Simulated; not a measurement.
# CHBF₂O with the probe K+: a probe moved round a molecule

Computed with an electronic-structure code. Level: RKS r2SCAN0-D4/def2-SVP.

## (1) Where the work starts

6 atoms, charge 0, spin multiplicity 1.

Atoms are counted from 1 here; the program's logs count them from 0.

Bond lengths: O1–C2 1.220 Å, C2–B3 1.614 Å, C2–H6 1.137 Å, B3–F4 1.320 Å, B3–F5 1.327 Å. Angles: O1–C2–B3 121.7°, O1–C2–H6 120.6°, B3–C2–H6 117.7°, C2–B3–F4 121.1°, C2–B3–F5 120.2°, F4–B3–F5 118.8°.

Coordinates:

```xyz
6
CHBF2O
O    -0.1768   -1.0019    1.4895
C    -0.0086    0.0101    0.8290
B     0.0208   -0.0251   -0.7849
F    -0.2010   -1.1464   -1.4458
F     0.2708    1.0827   -1.4722
H     0.1369    1.0166    1.3381
```

This geometry comes from a loose relaxation at PBE in a small basis, which is not shown.

## (4) Plan of the scan

The probe is moved over the molecule's main plane (x and y are the axes of that plane, centred on the molecule).

First coordinate, x of the probe's K atom: 13 values from −5.76 Å. Second coordinate, y of the probe's K atom: 11 values from −4.80 Å.

Nothing else is relaxed (molecule and probe rigid). Energies count from molecule and probe far apart, each relaxed in its own basis (no counterpoise correction). Points are written as (first, second).

The probe K+ moves over a plane: the molecule's main plane. The molecule is turned into the frame of its main axes, as the inputs below show.

(The set-up runs are not shown.)

## (5) The run at (−4.80 Å, −2.88 Å)

Input file input.yaml:

```yaml
crystal:
  periodic: [false, false, false]
  atoms:
    - { symbol: O, position_ang: [1.90626, -0.12766, 0.000301] }
    - { symbol: C, position_ang: [0.947612, 0.59816, -0.000417] }
    - { symbol: B, position_ang: [-0.540513, 0.003096, 0.000111] }
    - { symbol: F, position_ang: [-0.741445, -1.283914, -0.000136] }
    - { symbol: F, position_ang: [-1.571915, 0.810318, 0.00014] }
    - { symbol: H, position_ang: [1.077627, 1.709018, -0.001513] }
    - { symbol: K, position_ang: [-4.8, -2.88, 0.0] }
total_charge: 1
basis:
  gaussian: { orbitals: def2-SVP }
hamiltonian:
  xc: { name: r2SCAN0 }
  dispersion: d4
output:
  forces: true
```

Started as:

```
$ dft run input.yaml --threads 1 --pin off --max-ram 2560MiB --backend cpu --events-out ev --progress --plain --runs-dir out
```

What time and memory should one allow on 1 thread of Intel Xeon 6975P-C (Granite Rapids), shared host?

About 5.9 s, with a peak of 0.24 GiB.
